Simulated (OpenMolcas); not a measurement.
**Ho²⁺ among point charges: CASSCF levels and susceptibility**

How does a field of 7 point charges split the states of Ho²⁺, and what χT follows?

The numbers are computed with OpenMolcas 26.06 (state-averaged CASSCF, spin-orbit coupling by RASSI with atomic mean-field integrals), except any that are marked as measured or tabulated.

## Step 1: The atom as given

| Property | Result |
| --- | --- |
| Species | Ho²⁺ (holmium, Z = 67, 65 electrons) |
| Basis | ANO-RCC-VDZP [7s6p4d2f1g], 68 functions |
| Scalar Hamiltonian | DKH2, point nucleus |
| Inactive shells | 1s 2s 2p 3s 3p 3d 4s 4p 4d 5s 5p |
| Active space | 11 electrons in 7 orbitals (4f) |
| Some configurations of this space | 4f11 |
| Orbitals | optimised for the highest spin of each parity, averaged over all roots |

Outer shells as boxes (Hund's rule):

4f11
```
4f [↑↓][↑↓][↑↓][↑↓][↑ ][↑ ][↑ ]
```

The ion sits among 7 point charges of -0.5 e arranged as a pentagonal bipyramid (D5h), 3.22 Å from the ion, with the axial distance 2.834 Å.

Each step is its own input file, run in one work folder so that later steps find the files of earlier ones. Labels, J, g values, rates, χT and fits are worked out afterwards by a script from the matrices that RASSI stores.

## Step 2: Basis and integrals

Contents of a.inp:

```
&GATEWAY
Coord
1

Ho 0.0 0.0 0.0
Basis=ANO-RCC-VDZP
Group=NoSym
NoMove
AngMom=0.0 0.0 0.0
AMFI
XField
7 Angstrom 0
3.220000 0.000000 0.000000 -0.500000
0.995035 3.062402 0.000000 -0.500000
-2.605035 1.892669 0.000000 -0.500000
-2.605035 -1.892669 0.000000 -0.500000
0.995035 -3.062402 0.000000 -0.500000
0.000000 0.000000 2.833600 -0.500000
0.000000 0.000000 -2.833600 -0.500000
&SEWARD
```

Run with:

```sh
> OMP_NUM_THREADS=1 MOLCAS_MEM=2252 MOLCAS_PROJECT=a pymolcas a.inp > a.log
```

What it wrote:

```text
Basis set label: HO.ANO-RCC...7S6P4D2F1G.

      Electronic valence basis set:
      ------------------
      Associated Effective Charge  67.000000 au
      Associated Actual Charge     67.000000 au
      Nuclear Model: Point charge

      Shell  nPrim  nBasis  Cartesian Spherical Contaminant
         s      25       7        X
         p      22       6        X
         d      15       4                 X
         f      11       2                 X
         g       4       1                 X
                  Relativistic Douglas-Kroll-Hess integrals:
                    - DKH order of Hamiltonian: 2
                    - DKH order of Properties : 0
                  Atomic mean-field integrals
```

## Step 3: CASSCF: quartets, 35 roots

Contents of a.inp:

```
&RASSCF
FileOrb=start.orb
Symmetry=1
Spin=4
nActEl=11 0 0
Inactive=27
Ras2=7
CIRoot=35 35 1
SDav=35
CIMx=300
Iter=120 100
PrWF=0.3
OrbListing=Nothing
MaxOrb=0
>>> COPY $Project.JobIph JOB001
```

start.orb holds the contracted functions of the basis, ordered by shell, or the orbitals of the step before.

What it wrote (excerpt; [...] marks lines left out):

```text
[...]
      Number of active orbitals                  7
[...]
      Spin quantum number                      1.5
[...]
      Active orbitals                            7
[...]
      Number of CSFs                            35
      Number of root(s) required                35
[...]
      Convergence after 10 iterations
[...]
      Natural orbitals and occupation numbers for root  1
      sym 1:   1.500000   1.728324   1.499990   1.543352   1.500010   1.728324   1.500000
      Natural orbitals and occupation numbers for root  2
      sym 1:   1.500000   1.728324   1.500010   1.543352   1.499990   1.728324   1.500000
      Natural orbitals and occupation numbers for root  3
      sym 1:   2.000000   1.774378   1.225622   1.908819   1.225622   1.774378   1.091181
::    RASSCF root number  1 Total energy: -12605.44936736
::    RASSCF root number  2 Total energy: -12605.44936736
::    RASSCF root number  3 Total energy: -12605.44935457
[...]
::    RASSCF root number 27 Total energy: -12605.32872828
::    RASSCF root number 28 Total energy: -12605.32872828
::    RASSCF root number 29 Total energy: -12605.32867772
::    RASSCF root number 30 Total energy: -12605.32867772
```

## Step 4: CASSCF: doublets, 112 roots

Contents of a.inp:

```
&RASSCF
FileOrb=start.orb
Symmetry=1
Spin=2
nActEl=11 0 0
Inactive=27
Ras2=7
CIRoot=112 112 1
SDav=112
CIMx=300
Iter=120 100
PrWF=0.3
OrbListing=Nothing
MaxOrb=0
CIOnly
>>> COPY $Project.JobIph JOB002
```

Run with:

```sh
> OMP_NUM_THREADS=1 MOLCAS_MEM=2252 MOLCAS_PROJECT=a pymolcas a.inp > a.log
```

What it wrote (excerpt; [...] marks lines left out):

```text
[...]
      Number of active orbitals                  7
[...]
      Spin quantum number                      0.5
[...]
      Active orbitals                            7
[...]
      Number of CSFs                           112
      Number of root(s) required               112
[...]
      Natural orbitals and occupation numbers for root  1
      sym 1:   1.546601   1.607118   1.546601   1.570600   1.560981   1.560981   1.607118
      Natural orbitals and occupation numbers for root  2
      sym 1:   1.546601   1.607118   1.546601   1.570600   1.560981   1.560981   1.607118
      Natural orbitals and occupation numbers for root  3
      sym 1:   1.559146   1.548412   1.607431   1.570021   1.607431   1.548412   1.559146
::    RASSCF root number  1 Total energy: -12605.37429528
::    RASSCF root number  2 Total energy: -12605.37429527
::    RASSCF root number  3 Total energy: -12605.37424403
[...]
::    RASSCF root number 27 Total energy: -12605.33594904
::    RASSCF root number 28 Total energy: -12605.33594904
::    RASSCF root number 29 Total energy: -12605.33594427
::    RASSCF root number 30 Total energy: -12605.33589094
```

CIOnly: the orbitals of an earlier block are kept, and only the CI is solved.

## Step 5: State interaction with spin-orbit coupling

Contents of a.inp:

```
&RASSI
NrOfJobIphs=2 35 73
1 2 3 4 5 6 7 8 9 10 11 12 13 14 15 16 17 18 19 20 21 22 23 24 25 26 27
28 29 30 31 32 33 34 35
1 2 3 4 5 6 7 8 9 10 11 12 13 14 15 16 17 18 19 20 21 22 23 24 25 26 27
28 29 30 31 32 33 34 35 36 37 38 39 40 41 42 43 44 45 46 47 48 49 50 51
52 53 54 55 56 57 58 59 60 61 62 63 64 65 66 67 68 69 70 71 72 73
IphNames
JOB001
JOB002
EJob
SpinOrbit
DIPRint=1.0
SOCoupling=1000.0
Subsets=2
Property=9
'ANGMOM' 1 'ANGMOM' 2 'ANGMOM' 3 'MLTPL  1' 1 'MLTPL  1' 2 'MLTPL  1' 3
'AMFI' 1 'AMFI' 2 'AMFI' 3
SOProperty=3
'ANGMOM' 1 'ANGMOM' 2 'ANGMOM' 3
```

What it wrote:

```text
SPIN-FREE ENERGIES:
  (Shifted by EMIN (a.u.) =     -12605.4493673601)

 SF State       Relative EMIN(au)   Rel lowest level(eV)    D:o, cm**(-1)      L_eff

     1             0.0000000000        0.0000000000              0.0000         6.0
     2             0.0000000000        0.0000000000              0.0000         6.0
     3             0.0000127940        0.0003481422              2.8080         6.0
     4             0.0000127940        0.0003481422              2.8080         6.0
     5             0.0000335041        0.0009116924              7.3533         6.0
     6             0.0000335041        0.0009116924              7.3533         6.0
     7             0.0000416289        0.0011327808              9.1365         6.0
     8             0.0000416381        0.0011330292              9.1385         6.0
     9             0.0000470297        0.0012797438             10.3218         6.0
    10             0.0000470297        0.0012797438             10.3218         6.0
    11             0.0000513804        0.0013981330             11.2767         6.0
    12             0.0002395787        0.0065192673             52.5814         6.0
    13             0.0002395787        0.0065192673             52.5814         6.0
    36             0.0750720786        2.0428153274          16476.4168         5.0
    37             0.0750720896        2.0428156256          16476.4192         5.0
    38             0.0751233293        2.0442099284          16487.6650         5.0
    39             0.0751260207        2.0442831668          16488.2557         5.0
    40             0.0751260207        2.0442831668          16488.2557         5.0
    41             0.0751280746        2.0443390572          16488.7065         5.0
    42             0.0751280746        2.0443390572          16488.7065         5.0
    43             0.0751383380        2.0446183364          16490.9590         5.0
    44             0.0751383380        2.0446183364          16490.9590         5.0
    45             0.0751430368        2.0447461969          16491.9903         5.0
    46             0.0751430368        2.0447461969          16491.9903         5.0
    14             0.0766464224        2.0856554036          16821.9453         3.0
    15             0.0766464224        2.0856554036          16821.9453         3.0
    16             0.0766729157        2.0863763226          16827.7599         3.0
    17             0.0766729157        2.0863763226          16827.7599         3.0
    18             0.0767385413        2.0881620884          16842.1631         0.0
    19             0.0768104574        2.0901190239          16857.9468         3.0
    20             0.0768104574        2.0901190239          16857.9468         3.0
    21             0.0769112894        2.0928628021          16880.0769         3.0
    47             0.0999853926        2.7207411363          21944.2572         4.0
    48             0.0999853926        2.7207411363          21944.2572         4.0
    49             0.1001264330        2.7245790411          21975.2120         4.0
    50             0.1001264330        2.7245790411          21975.2120         4.0
    51             0.1001589140        2.7254628957          21982.3407         4.0
    52             0.1001630807        2.7255762772          21983.2552         4.0
    53             0.1001630807        2.7255762772          21983.2552         4.0
    54             0.1001636353        2.7255913686          21983.3769         4.0
Eigenvalues of complex Hamiltonian:
   -----------------------------------
  (Shifted by EMIN (a.u.) =     -12605.4493673601)

 SO State       Relative EMIN(au)   Rel lowest level(eV)    D:o, cm**(-1)     J-value

     1            -0.0306772516        0.0000000000              0.0000         6.1
     2            -0.0306772516        0.0000000000              0.0000         6.1
     3            -0.0306692250        0.0002184161              1.7616         6.7
     4            -0.0306692250        0.0002184161              1.7616         6.7
     5            -0.0306644483        0.0003483954              2.8100         5.3
     6            -0.0306644483        0.0003483954              2.8100         5.3
     7            -0.0306561772        0.0005734637              4.6253         7.1
     8            -0.0306561772        0.0005734637              4.6253         7.1
     9            -0.0306454247        0.0008660540              6.9852         7.4
    10            -0.0306454247        0.0008660540              6.9852         7.4
    11            -0.0306396899        0.0010221060              8.2438         7.5
    12            -0.0306396899        0.0010221060              8.2438         7.5
    13            -0.0306012542        0.0020679958             16.6795         4.2
    14            -0.0306012542        0.0020679958             16.6795         4.2
    15            -0.0304374031        0.0065266108             52.6407         2.3
    16            -0.0304374031        0.0065266108             52.6407         2.3
    17            -0.0055349164        0.6841577940           5518.1047         5.6
    18            -0.0055349164        0.6841577940           5518.1047         5.6
    19            -0.0055277017        0.6843541176           5519.6882         6.0
    20            -0.0055277017        0.6843541176           5519.6882         6.0
    21            -0.0055253310        0.6844186273           5520.2085         4.9
    22            -0.0055253310        0.6844186273           5520.2085         4.9
    23            -0.0055171778        0.6846404865           5521.9979         6.3
    24            -0.0055171778        0.6846404865           5521.9979         6.3
    25            -0.0055104492        0.6848235803           5523.4747         6.5
    26            -0.0055104492        0.6848235803           5523.4747         6.5
    27            -0.0054757432        0.6857679804           5531.0918         3.8
    28            -0.0054757432        0.6857679804           5531.0918         3.8
    29            -0.0053466209        0.6892815775           5559.4308         2.1
    30            -0.0053466209        0.6892815775           5559.4308         2.1
    31             0.0106648224        1.1249751440           9073.5365         5.0
    32             0.0106648224        1.1249751440           9073.5365         5.0
    33             0.0106683598        1.1250714028           9074.3128         4.4
    34             0.0106683598        1.1250714028           9074.3128         4.4
    35             0.0106713863        1.1251537564           9074.9771         5.3
    36             0.0106713863        1.1251537564           9074.9771         5.3
    37             0.0106769798        1.1253059633           9076.2047         5.5
    38             0.0106769798        1.1253059633           9076.2047         5.5
    39             0.0107019793        1.1259862350           9081.6915         3.5
    40             0.0107019793        1.1259862350           9081.6915         3.5
    41             0.0108016343        1.1286979870           9103.5632         1.9
Weights of the five most important spin-orbit-free states for each spin-orbit state.

 SO State  Total energy (au)           Spin-free states, spin, and weights
 -------------------------------------------------------------------------------------------------------
    1        -0.030677       3 1.5  0.2370    4 1.5  0.2370    2 1.5  0.2133    1 1.5  0.2133    7 1.5  0.0388
    2        -0.030677       3 1.5  0.2370    4 1.5  0.2370    2 1.5  0.2133    1 1.5  0.2133    7 1.5  0.0388
    3        -0.030669       3 1.5  0.2370    4 1.5  0.2370    5 1.5  0.1776    6 1.5  0.1776    1 1.5  0.0712
    4        -0.030669       3 1.5  0.2370    4 1.5  0.2370    5 1.5  0.1776    6 1.5  0.1776    1 1.5  0.0712
    5        -0.030664       2 1.5  0.3086    1 1.5  0.3086    8 1.5  0.1677    7 1.5  0.1676   13 1.5  0.0138
    6        -0.030664       2 1.5  0.3086    1 1.5  0.3086    8 1.5  0.1677    7 1.5  0.1676   13 1.5  0.0138
    7        -0.030656       5 1.5  0.2423    6 1.5  0.2423    9 1.5  0.1291   10 1.5  0.1291    4 1.5  0.1079
    8        -0.030656       5 1.5  0.2423    6 1.5  0.2423    9 1.5  0.1291   10 1.5  0.1291    4 1.5  0.1079
    9        -0.030645       9 1.5  0.2326   10 1.5  0.2325   11 1.5  0.1809    6 1.5  0.1455    5 1.5  0.1455
   10        -0.030645       9 1.5  0.2326   10 1.5  0.2325   11 1.5  0.1809    6 1.5  0.1455    5 1.5  0.1455
   11        -0.030640      11 1.5  0.4221   10 1.5  0.2413    9 1.5  0.2413    6 1.5  0.0378    5 1.5  0.0378
   12        -0.030640      11 1.5  0.4221   10 1.5  0.2413    9 1.5  0.2413    6 1.5  0.0378    5 1.5  0.0378
```

Time for these steps: 32 s (1 thread of Arm Neoverse V1, shared host).

States without spin-orbit coupling:

```
  state  degeneracy  E (cm-1)  free-ion L (%)
quartet           2         0         I (100)
quartet           2         3         I (100)
quartet           2         7         I (100)
quartet           2         9         I (100)
quartet           2        10         I (100)
quartet           1        11         I (100)
quartet           2        53         I (100)
doublet           2     16476         H (100)
doublet           1     16488         H (100)
doublet           2     16488         H (100)
doublet           2     16489         H (100)
doublet           2     16491         H (100)
doublet           2     16492         H (100)
quartet           2     16822         F (100)
quartet           2     16828         F (100)
quartet           1     16842         S (100)
quartet           2     16858         F (100)
quartet           1     16880         F (100)
doublet           2     21944         G (100)
doublet           2     21975         G (100)
doublet           1     21982         G (100)
doublet           4     21983         G (100)
doublet           2     24888         K (100)
doublet           2     24890         K (100)
```

With spin-orbit coupling:

```tsv
E (cm-1)	Degeneracy	2S+1	J	abs mJ (%)	g
0.0	2	4	7.50	9/2 (100)	0.00 0.00 10.78
1.8	2	4	7.50	7/2 (100)	0.00 0.00 8.38
2.8	2	4	7.50	11/2 (100)	0.00 0.00 13.18
4.6	2	4	7.50	5/2 (100)	0.00 0.00 5.99
7.0	2	4	7.50	3/2 (100)	0.00 0.00 3.59
8.2	2	4	7.50	1/2 (100)	1.20 9.58 9.58
16.7	2	4	7.50	13/2 (100)	0.00 0.00 15.58
52.6	2	4	7.50	15/2 (100)	0.00 0.00 17.97
5518	2	4	6.50	7/2 (100)	0.00 0.00 7.75
5520	2	4	6.50	5/2 (100)	0.00 0.00 5.53
5520	2	4	6.50	9/2 (100)	0.00 0.00 9.97
5522	2	4	6.50	3/2 (100)	0.00 0.00 3.32
5523	2	4	6.50	1/2 (100)	1.11 7.75 7.75
5531	2	4	6.50	11/2 (100)	0.00 0.00 12.18
5559	2	4	6.50	13/2 (100)	0.00 0.00 14.39
9074	2	4	5.50	5/2 (100)	0.00 0.00 4.88
9074	2	4	5.50	7/2 (100)	0.00 0.00 6.84
9075	2	4	5.50	3/2 (100)	0.00 0.00 2.93
9076	2	4	5.50	1/2 (100)	0.98 5.86 5.86
9082	2	4	5.50	9/2 (100)	0.00 0.00 8.79
9104	2	4	5.50	11/2 (100)	0.00 0.00 10.73
11570	2	4	4.50	5/2 (100)	0.00 0.00 3.86
11571	2	4	4.50	7/2 (100)	0.00 0.00 5.39
11573	2	4	4.50	3/2 (100)	0.00 0.00 2.32
```

The table of states holds 24 of 59 computed; the rest, higher up, is left out. Principal g values are given for doublets only; a zero marks a field direction without first-order Zeeman splitting.

Powder χT (cm³ K/mol): 9.86 at 2 K, 10.92 at 5 K, 11.23 at 10 K, 11.35 at 20 K, 11.41 at 50 K, 11.43 at 100 K, 11.44 at 150 K, 11.44 at 200 K, 11.45 at 250 K, 11.45 at 300 K.

Stevens parameters of the J = 15/2 multiplet, 53 cm⁻¹ wide (cm⁻¹): B20 = 2.132e-01, B40 = 1.036e-03, B60 = 1.729e-06.

## Step 6: Summary of results

| quantity | value |
| --- | --- |
| method | CASSCF |
| spin-free ground state | quartet, 2-fold in its orbital part |
| first state of the same spin within the active space | quartet at 2.81 cm⁻¹ |
| lowest level | 2-fold, g = 0.00, 0.00, 10.78 |
| next level | 1.8 cm⁻¹ |
| χT at 300 K | 11.45 cm³ K/mol |
| effective moment at 300 K | 9.57 μB |

What this shows: The spin-free ground state (quartet) comes to 100 % from free-ion I terms and keeps the highest spin of the shell. The doublets rest on orbitals optimised for another spin in at least one step, which raises them against the optimised states. Not all states of the active space went into the spin-orbit step. High states of lower spin are left out of the spin-orbit mixing, and CASSCF puts spin-flip levels too high. Point charges carry no covalency, so the field is a model and not that of real ligands.
